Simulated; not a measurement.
# Rb4Cu: a trial structure relaxed, part 2 of 2

Aim: relax a trial structure of Rb4Cu and see where it ends.

DFT PBE, scalar-relativistic, plane waves, PAW. Earlier steps stand in the parts before.

## Step 4: Relaxation on the finer mesh

The end of the coarse run is made exact in the group found at a tolerance of 0.06 Å and reduced to its primitive cell.

Contents of input.yaml:

```yaml
crystal:
  lattice:
    - [-4.3465496418, 4.3465496418, 4.3465496418]
    - [4.3465496418, -4.3465496418, 4.3465496418]
    - [4.3465496418, 4.3465496418, -4.3465496418]
  atoms:
    - { symbol: Rb, position: [0.5, 0.5, 0.5] }
    - { symbol: Rb, position: [0.5, 0.0, 0.0] }
    - { symbol: Rb, position: [0.0, 0.0, 0.5] }
    - { symbol: Rb, position: [0.0, 0.5, 0.0] }
    - { symbol: Cu, position: [0.0, 0.0, 0.0] }
basis:
  ecutwfc: 420
kpoints:
  mp_grid: { grid: [6, 6, 6] }
hamiltonian:
  xc: pbe
scf:
  occupations: { method: gaussian, width: 0.1 }
output:
  forces: true
  stress: true
  eigenvalues: true
relax:
  adjacent_minimum: "off"
  f_tol: 0.01
  max_steps: 80
  cell: { stress_tol: 0.05 }
```

On the command line:

```bash
$ dft run input.yaml --threads 1 --pin off --max-ram 2048MiB --backend cpu --events-out ev --progress --plain --runs-dir out
```

Standard output:

```text
Warning: RAYON_NUM_THREADS=1 ignored (pool sized by the plan → 1); use --threads N
Engine: dft, aarch64-unknown-linux-gnu
Pseudopotentials: kind: paw
Pseudopotential: Rb, paw, valence charge 9, recommended cutoff 420 eV (normal), Rb.paw
Pseudopotential: Cu, paw, valence charge 19, recommended cutoff 420 eV (normal), Cu.paw
Functional definition: PBE
  parameter kappa = 0.804
  parameter beta = 0.06672455060314922
  exchange = pbe_x(kappa = kappa, mu = beta*pi^2/3)
  correlation = pbe_c(beta = beta)
Crystal: 5 atoms, lattice volume = 328.469 Å³
Basis set: ecut = 420 eV, 6459 PW (Γ), exchange–correlation on 108×108×108 points (8 copies of the dense FFT grid, shifted against one another)
Bands: 33, of which v1, the nominal top of the filled ones, is band 28 counted from 1 (27 counted from 0)
Symmetry: 48 space group operations
Space group: Im-3m (ITA 229), of the structure as read, at distance tolerance 6.9e-5 Å
k-points: 16 of 216
Non-local potential: Rb, projectors of the file, l = 0: 3, l = 1: 2, l = 2: 2
Non-local potential: Cu, projectors of the file, l = 0: 3, l = 1: 2, l = 2: 3, l = 3: 1
PAW form: soft (Blöchl's): semilocal exchange-correlation on the pseudo side does not see the compensation charge
PAW one-centre angular grid: Rb, 110 points (default); XC on 64 Gauss nodes
PAW one-centre angular grid: Cu, 590 points (default); XC on 64 Gauss nodes
Initial density: superposition of atomic densities (neutral atoms: chi_scale 0, normalization atom), corrected by the library's trained network
Initial wavefunctions: pseudopotential atomic-orbital guess
Functional: x = pbe(κ = 0.804, μ = 0.2195149727645171), c = pbe(β = 0.06672455060314922)
SCF iter   1: F=—  HF=-19693.341002 eV  |F-HF|=—  |Δ(HF+E_count)|=         —  Δρ=1.47e-3  dr2=6.51e-3  ethr=1.77e-3  ⟨swp⟩=7.7  Hψ=2289  notcnv=0
preconditioner: auto → Kerker (q_TF=auto, 2.026 Å⁻¹)  [metal: Δε(μ)=0.057 eV  Ē_g=2.841 eV  σ=0.100 eV  W_gap=0.31  n_scr=42 (ndim 8)  ℏωp=7.9 eV  f_vac=0.000  D(μ)=4.28/eV (n_scr^D=18)]
SCF iter   2: F=—  HF=-19693.343950 eV  |F-HF|=—  |Δ(HF+E_count)|=   2.95e-3  Δρ=7.12e-4  dr2=3.71e-3  ethr=1.18e-5  ⟨swp⟩=3.1  Hψ=1166  notcnv=0
SCF iter   3: F=—  HF=-19693.344764 eV  |F-HF|=—  |Δ(HF+E_count)|=   8.14e-4  Δρ=1.34e-3  dr2=3.65e-3  ethr=6.74e-6  ⟨swp⟩=2.0  Hψ=941  notcnv=0
SCF iter   4: F=—  HF=-19693.344768 eV  |F-HF|=—  |Δ(HF+E_count)|=   4.37e-6  Δρ=1.98e-4  dr2=4.69e-4  ethr=6.63e-6  ⟨swp⟩=2.0  Hψ=652  notcnv=0
SCF iter   5: F=—  HF=-19693.344909 eV  |F-HF|=—  |Δ(HF+E_count)|=   1.40e-4  Δρ=1.44e-4  dr2=2.94e-4  ethr=8.52e-7  ⟨swp⟩=2.0  Hψ=544  notcnv=0
SCF iter   6: F=—  HF=-19693.344955 eV  |F-HF|=—  |Δ(HF+E_count)|=   4.60e-5  Δρ=5.66e-5  dr2=6.07e-5  ethr=5.35e-7  ⟨swp⟩=2.0  Hψ=643  notcnv=0
SCF iter   7: F=—  HF=-19693.344877 eV  |F-HF|=—  |Δ(HF+E_count)|=   7.81e-5  Δρ=3.96e-5  dr2=2.77e-5  ethr=1.10e-7  ⟨swp⟩=1.2  Hψ=538  notcnv=0
SCF iter   8: F=—  HF=-19693.344873 eV  |F-HF|=—  |Δ(HF+E_count)|=   3.54e-6  Δρ=2.63e-5  dr2=1.11e-5  ethr=5.03e-8  ⟨swp⟩=1.6  Hψ=556  notcnv=0
SCF iter   9: F=—  HF=-19693.344871 eV  |F-HF|=—  |Δ(HF+E_count)|=   2.16e-6  Δρ=8.29e-6  dr2=1.45e-6  ethr=2.02e-8  ⟨swp⟩=2.0  Hψ=630  notcnv=0
SCF iter  10: F=-19693.344871 eV  HF=-19693.344871 eV  |F-HF|=2.82e-8  |Δ(HF+E_count)|=   2.45e-7  Δρ=5.16e-6  dr2=7.97e-8  ethr=1.82e-10  ⟨swp⟩=7.2  Hψ=2697  notcnv=0
SCF 1 converged in 10 iterations: F = -19693.344871 eV  dr2 = 7.97e-8
relax step   1: F+E_penalty+E_count = -19693.34487058 eV  Δ(F+E_penalty+E_count) = +0.000e0 eV  max|allowed force component| = 5.795e-30 eV/Å  Δτ_max = 0.0000 Å  P = +0.078 GPa  Ω = 328.469 Å³  (10 SCF iters, dr2 threshold 1.00e-7 eV, accepted)
Crystal: 5 atoms, lattice volume = 329.456 Å³
Initial density: handed on by an earlier stage of this run
Initial wavefunctions: those handed on with the density
iter 1 solved again at ethr=4.84e-7 eV; its pass at ethr=3.10e-3 eV (dr2=2.66e-4 eV) is discarded
SCF iter   1: F=—  HF=-19693.345431 eV  |F-HF|=—  |Δ(HF+E_count)|=         —  Δρ=3.54e-4  dr2=4.01e-4  ethr=4.84e-7  ⟨swp⟩=2.1  Hψ=2473  notcnv=0
preconditioner: auto → Kerker (q_TF=auto, 2.025 Å⁻¹)  [metal: Δε(μ)=0.059 eV  Ē_g=2.843 eV  σ=0.100 eV  W_gap=0.32  n_scr=42 (ndim 8)  ℏωp=7.9 eV  f_vac=0.000  D(μ)=4.29/eV (n_scr^D=18)]
SCF iter   2: F=—  HF=-19693.345441 eV  |F-HF|=—  |Δ(HF+E_count)|=   9.22e-6  Δρ=3.95e-4  dr2=2.52e-4  ethr=4.84e-7  ⟨swp⟩=2.0  Hψ=954  notcnv=0
SCF iter   3: F=—  HF=-19693.345383 eV  |F-HF|=—  |Δ(HF+E_count)|=   5.71e-5  Δρ=5.54e-5  dr2=7.19e-6  ethr=4.59e-7  ⟨swp⟩=2.0  Hψ=608  notcnv=0
SCF iter   4: F=—  HF=-19693.345288 eV  |F-HF|=—  |Δ(HF+E_count)|=   9.57e-5  Δρ=2.54e-5  dr2=1.13e-6  ethr=1.31e-8  ⟨swp⟩=2.0  Hψ=969  notcnv=0
SCF iter   5: F=—  HF=-19693.345288 eV  |F-HF|=—  |Δ(HF+E_count)|=   3.69e-7  Δρ=6.83e-6  dr2=2.22e-7  ethr=2.06e-9  ⟨swp⟩=2.0  Hψ=973  notcnv=0
SCF iter   6: F=-19693.345288 eV  HF=-19693.345288 eV  |F-HF|=4.74e-9  |Δ(HF+E_count)|=   5.97e-8  Δρ=1.28e-6  dr2=8.18e-9  ethr=2.76e-11  ⟨swp⟩=3.8  Hψ=2130  notcnv=0
SCF 2 converged in 6 iterations: F = -19693.345288 eV  dr2 = 8.18e-9
relax step   2: F+E_penalty+E_count = -19693.34528802 eV  Δ(F+E_penalty+E_count) = -4.174e-4 eV  max|allowed force component| = 1.355e-28 eV/Å  Δτ_max = 0.0000 Å  P = +0.065 GPa  Ω = 329.456 Å³  energy of the carried Pulay correction = -2.159e-5 eV  (6 SCF iters, dr2 threshold 1.52e-8 eV, accepted)
Crystal: 5 atoms, lattice volume = 334.302 Å³
Basis set: ecut = 420 eV, 6531 PW (Γ), exchange–correlation on 108×108×108 points (8 copies of the dense FFT grid, shifted against one another)
iter 1 solved again at ethr=1.17e-5 eV; its pass at ethr=3.10e-3 eV (dr2=6.46e-3 eV) is discarded
SCF iter   1: F=—  HF=-19693.347906 eV  |F-HF|=—  |Δ(HF+E_count)|=         —  Δρ=1.71e-3  dr2=9.55e-3  ethr=1.17e-5  ⟨swp⟩=2.1  Hψ=2416  notcnv=0
eigensolver tolerance schedule calibrated: the retry pair's looser diagonalisation under-reported the residual by θ = 0.32 (0.13/decade); ethr = c·dr2/N_el runs at the constant in force after the calibration composes with the one it found (an armed cap, an earlier calibration), c = 5.6e-2
preconditioner: auto → Kerker (q_TF=auto, 2.020 Å⁻¹)  [metal: Δε(μ)=0.059 eV  Ē_g=2.878 eV  σ=0.100 eV  W_gap=0.33  n_scr=42 (ndim 8)  ℏωp=7.9 eV  f_vac=0.000  D(μ)=4.30/eV (n_scr^D=18)]
SCF iter   2: F=—  HF=-19693.347916 eV  |F-HF|=—  |Δ(HF+E_count)|=   9.78e-6  Δρ=1.90e-3  dr2=5.88e-3  ethr=9.72e-6  ⟨swp⟩=2.2  Hψ=962  notcnv=0
SCF iter   3: F=—  HF=-19693.346328 eV  |F-HF|=—  |Δ(HF+E_count)|=   1.59e-3  Δρ=2.50e-4  dr2=1.89e-4  ethr=5.98e-6  ⟨swp⟩=2.0  Hψ=952  notcnv=0
SCF iter   4: F=—  HF=-19693.346254 eV  |F-HF|=—  |Δ(HF+E_count)|=   7.40e-5  Δρ=1.32e-4  dr2=2.77e-5  ethr=1.93e-7  ⟨swp⟩=2.0  Hψ=1074  notcnv=0
SCF iter   5: F=—  HF=-19693.346253 eV  |F-HF|=—  |Δ(HF+E_count)|=   1.30e-6  Δρ=1.24e-5  dr2=5.83e-7  ethr=2.81e-8  ⟨swp⟩=2.0  Hψ=963  notcnv=0
SCF iter   6: F=—  HF=-19693.346180 eV  |F-HF|=—  |Δ(HF+E_count)|=   7.27e-5  Δρ=9.39e-6  dr2=3.21e-7  ethr=5.93e-10  ⟨swp⟩=2.0  Hψ=967  notcnv=0
SCF iter   7: F=—  HF=-19693.346180 eV  |F-HF|=—  |Δ(HF+E_count)|=   1.12e-8  Δρ=1.25e-6  dr2=1.19e-8  ethr=3.27e-10  ⟨swp⟩=2.0  Hψ=643  notcnv=0
SCF iter   8: F=-19693.346180 eV  HF=-19693.346180 eV  |F-HF|=4.95e-10  |Δ(HF+E_count)|=   7.41e-9  Δρ=4.23e-7  dr2=9.40e-10  ethr=1.06e-11  ⟨swp⟩=7.2  Hψ=2149  notcnv=0
SCF 3 converged in 8 iterations: F = -19693.346180 eV  dr2 = 9.40e-10
relax step   3: F+E_penalty+E_count = -19693.34617989 eV  Δ(F+E_penalty+E_count) = -8.919e-4 eV  max|allowed force component| = 2.719e-29 eV/Å  Δτ_max = 0.0000 Å  P = +0.002 GPa  Ω = 334.302 Å³  energy of the carried Pulay correction = -1.266e-4 eV  (8 SCF iters, dr2 threshold 1.04e-8 eV, accepted)
Initial wavefunctions: pseudopotential atomic-orbital guess (no wavefunctions were taken with the density)
iter 1 solved again at ethr=1.04e-6 eV; its pass at ethr=3.10e-3 eV (dr2=5.74e-4 eV) is discarded
SCF iter   1: F=—  HF=-19693.344018 eV  |F-HF|=—  |Δ(HF+E_count)|=         —  Δρ=1.33e-4  dr2=1.58e-6  ethr=1.04e-6  ⟨swp⟩=3.9  Hψ=3786  notcnv=0
eigensolver tolerance schedule: the retry pair's looser diagonalisation over-reported the residual by 361.58 of it (diagonalisation noise at 0.14 of the residual, at the tolerance the schedule requests for it); recorded, not acted on — ethr = c·dr2/N_el stays at c = 1.0e-1
preconditioner: auto → Kerker (q_TF=auto, 2.020 Å⁻¹)  [metal: Δε(μ)=0.059 eV  Ē_g=2.809 eV  σ=0.100 eV  W_gap=0.32  n_scr=42 (ndim 8)  ℏωp=7.9 eV  f_vac=0.000  D(μ)=4.31/eV (n_scr^D=18)]
SCF iter   2: F=—  HF=-19693.345737 eV  |F-HF|=—  |Δ(HF+E_count)|=   1.72e-3  Δρ=6.72e-5  dr2=3.35e-7  ethr=2.88e-9  ⟨swp⟩=2.2  Hψ=1001  notcnv=0
SCF iter   3: F=—  HF=-19693.346297 eV  |F-HF|=—  |Δ(HF+E_count)|=   5.59e-4  Δρ=6.62e-6  dr2=3.01e-8  ethr=6.10e-10  ⟨swp⟩=2.1  Hψ=837  notcnv=0
SCF iter   4: F=—  HF=-19693.346300 eV  |F-HF|=—  |Δ(HF+E_count)|=   3.73e-6  Δρ=6.61e-6  dr2=8.20e-8  ethr=5.47e-11  ⟨swp⟩=2.2  Hψ=971  notcnv=0
SCF iter   5: F=—  HF=-19693.346301 eV  |F-HF|=—  |Δ(HF+E_count)|=   3.33e-7  Δρ=2.44e-7  dr2=1.09e-9  ethr=5.47e-11  ⟨swp⟩=2.0  Hψ=944  notcnv=0
SCF iter   6: F=—  HF=-19693.346301 eV  |F-HF|=—  |Δ(HF+E_count)|=    0.00e0  Δρ=1.32e-7  dr2=2.16e-10  ethr=1.98e-12  ⟨swp⟩=2.0  Hψ=642  notcnv=0
SCF iter   7: F=-19693.346301 eV  HF=-19693.346301 eV  |F-HF|=7.28e-12  |Δ(HF+E_count)|=  7.28e-12  Δρ=3.82e-8  dr2=7.24e-12  ethr=1.00e-12  ⟨swp⟩=6.0  Hψ=2075  notcnv=0
SCF 4 converged in 7 iterations: F = -19693.346301 eV  dr2 = 7.24e-12
relax step   4: F+E_penalty+E_count = -19693.34630073 eV  Δ(F+E_penalty+E_count) = -1.208e-4 eV  max|allowed force component| = 2.524e-29 eV/Å  Δτ_max = 0.0000 Å  P = +0.002 GPa  Ω = 334.302 Å³  stress off target by 1.61e-3 GPa  SCF on the basis re-selected at this cell (its energy is not comparable with the rows above)  (7 SCF iters)
basis re-selected at this cell: Δ(F+E_penalty+E_count) = -1.208e-4 eV, ΔP = -0.000 GPa vs the last step (what re-selecting the basis moved, of the pressure what is left beyond the Pulay correction that the steps carried, after the strain that the cell walked since its last selection, with what the two solves' SCF thresholds leave and, on support functions, any second-order correction that the steps lacked; it is no measure of the basis error at this ecutwfc). This SCF's stress stands 1.61e-3 GPa from its target on what of the cell is left free (relax.cell.stress_tol is 5.00e-2 GPa) and its largest allowed force component is 2.52e-29 eV/Å (relax.f_tol is 1.00e-2 eV/Å): within both
SCF converged after 7 iterations
Free energy (F): -19693.346301 eV
Harris-Foulkes:  -19693.346301 eV  (|F-HF|=7.28e-12)
Internal energy: -19693.324765 eV  (E = F + TS)
E sigma→0 (E₀):  -19693.335533 eV
Entropy (-TS):   -0.021536 eV (-4.307 meV/atom)
Fermi energy:    2.831947 eV
--- Per-component energies (eV) ---
  E_band       = -1044.885104
  E_kinetic    = 1065.355635
  E_local      = -10177.386770  (includes V_loc(G=0)·N_el)
  E_nonlocal   = 1092.066807
  E_hartree    = 4122.008946
  E_xc         = -605.084151
  E_vxc        = -653.982532  (∫ρ·V_xc dr)
  E_paw        = -12143.084438  (= ΣΔE_a)
  E_vpaw       = -614.956487  (= ΣTr[D̂ρ^β])
  E_aug_tail   = 0.000263  (compensation charges beyond the density's cutoff)
  E_ewald      = -3047.201055
  E_smearing   = -0.021536  (= −TS)
  E_closure    = -0.000000  (closes the sum)
  Σ components = -19693.346301   (vs F -19693.346301, Δ=0.00e0)
--- Forces (eV/Å), atoms counted from 1 ---
  atom   1  Rb     0.00000000     0.00000000     0.00000000
  atom   2  Rb     0.00000000    -0.00000000    -0.00000000
  atom   3  Rb     0.00000000     0.00000000    -0.00000000
  atom   4  Rb     0.00000000    -0.00000000     0.00000000
  atom   5  Cu     0.00000000    -0.00000000    -0.00000000
  max |Σ_I F_I| component: 1.66e-28 eV/Å
--- Stress (GPa, compression-positive) ---
        0.001609       0.000000      -0.000000
       -0.000000       0.001609      -0.000000
       -0.000000       0.000000       0.001609
  P = ⅓ Tr σ = 0.0016 GPa (0.016 kbar)
--- Band table (eV; the first three rows and the last of 16) ---
  k-point 0: bands = ["-108.7229", "-66.1228", "-66.1228", "-66.1228", "-25.9690", "-25.9510", "-25.9510", "-25.9510", "-10.1748", "-10.1748", "-10.1748", "-10.1314", "-10.1314", "-10.1314", "-9.9685", "-9.9685", "-9.9666", "-9.9666", "-9.9666", "-9.8844", "-0.0076", "0.9965", "0.9965", "0.9965", "1.0147", "1.0147", "2.1796", "3.6973", "3.6973", "4.5433", "4.5433", "4.5433", "4.9438"]
  k-point 1: bands = ["-108.7230", "-66.1228", "-66.1228", "-66.1228", "-25.9678", "-25.9522", "-25.9510", "-25.9510", "-10.1706", "-10.1699", "-10.1608", "-10.1274", "-10.1262", "-10.1180", "-9.9822", "-9.9794", "-9.9773", "-9.9749", "-9.9634", "-9.8941", "0.1005", "0.9976", "1.0012", "1.0061", "1.0172", "1.0180", "2.1890", "3.5619", "3.6457", "4.1361", "4.2388", "4.6318", "4.6480"]
  k-point 2: bands = ["-108.7229", "-66.1228", "-66.1228", "-66.1228", "-25.9645", "-25.9555", "-25.9510", "-25.9510", "-10.1637", "-10.1628", "-10.1228", "-10.1122", "-10.1074", "-10.0820", "-10.0195", "-10.0107", "-10.0045", "-9.9966", "-9.9541", "-9.9168", "0.3665", "0.9997", "1.0155", "1.0231", "1.0247", "1.0264", "2.1086", "3.1411", "3.5636", "3.7468", "4.3029", "4.3767", "4.8262"]
  k-point 15: bands = ["-108.7230", "-66.1228", "-66.1228", "-66.1228", "-25.9599", "-25.9599", "-25.9599", "-25.9423", "-10.2026", "-10.2026", "-10.1304", "-10.1300", "-10.1300", "-10.1300", "-9.9852", "-9.9852", "-9.9852", "-9.9228", "-9.9228", "-9.9228", "0.9991", "1.0302", "1.0302", "1.0402", "1.0402", "1.0402", "2.5842", "2.5842", "2.5842", "3.3590", "3.3590", "4.4121", "4.4121"]
--- Relaxed structure (3 steps of the walk, 3 accepted, 1 SCFs on fresh bases) ---
  F+E_penalty+E_count = -19693.34630073 eV   max|allowed force component| = 2.524e-29 eV/Å   (the final SCF, on the basis selected at the relaxed cell)
  cell:  # Å, volume = 334.3018 Å³
    - [-4.3721284664384035, 4.3721284664384035, 4.3721284664384035]
    - [4.3721284664384035, -4.3721284664384035, 4.3721284664384035]
    - [4.3721284664384035, 4.3721284664384035, -4.3721284664384035]
  atoms:
    - { symbol: Rb, position: [0.49999999999999994, 0.49999999999999994, 0.49999999999999994] }
    - { symbol: Rb, position: [0.49999999999999994, 0.0, 0.0] }
    - { symbol: Rb, position: [0.0, 0.0, 0.49999999999999994] }
    - { symbol: Rb, position: [0.0, 0.49999999999999994, 0.0] }
    - { symbol: Cu, position: [-1.5577522415273936e-37, 7.3560523408078375e-37, 6.606023482785068e-37] }
```

Run time: 43 s. Hardware: 1 thread of Arm Neoverse V1, shared host; peak memory 0.56 GiB.

The steps of the relaxation:

```csv
step,energy from step 1 (eV/cell),largest force component (eV/Å),pressure (GPa),volume (Å³)
1,0.0000,0.0000,0.08,328.47
2,-0.0004,0.0000,0.06,329.46
3,-0.0013,0.0000,0.00,334.30
4,-0.0014,0.0000,0.00,334.30
```

Step 1 is the start. Step 4 repeats the geometry before it on a plane-wave basis chosen anew for that cell, so its energy need not be comparable with the rows above.

Lengths and angles in the start's conventional setting:

|  | before | after | change |
| --- | --- | --- | --- |
| a (Å) | 8.693 | 8.744 | +0.6 % |
| b (Å) | 8.693 | 8.744 | +0.6 % |
| c (Å) | 8.693 | 8.744 | +0.6 % |
| volume (Å³/atom) | 65.69 | 66.86 | +1.8 % |
| shortest distance (Å) | 3.764 | 3.786 | +0.6 % |
| space group (0.01 Å) | Im-3m | Im-3m | same |

The run keeps the 48 symmetry operations of the start, so it could not have lowered the symmetry.

## Step 5: What came out

This closing draws on all 2 parts. Changes of volume or cell count from the first structure of part 1.

| quantity | value |
| --- | --- |
| symmetry at the end (tolerance 0.05 Å) | space group Im-3m (No. 229) |
| conventional cell | a = 8.744 Å, b = 8.744 Å, c = 8.744 Å, α = 90.00°, β = 90.00°, γ = 90.00° |
| volume | 66.86 Å³/atom |
| energy over the elements | +0.25 eV/atom |
| gap on the mesh | none (metal) |

The space group Im-3m (No. 229) is kept, and the volume per atom grows by 89.6 % from the first guess. The formation energy is positive, so the separate elements lie lower. No finished test with a distortion of lower symmetry is shown, so the end may be a saddle point.
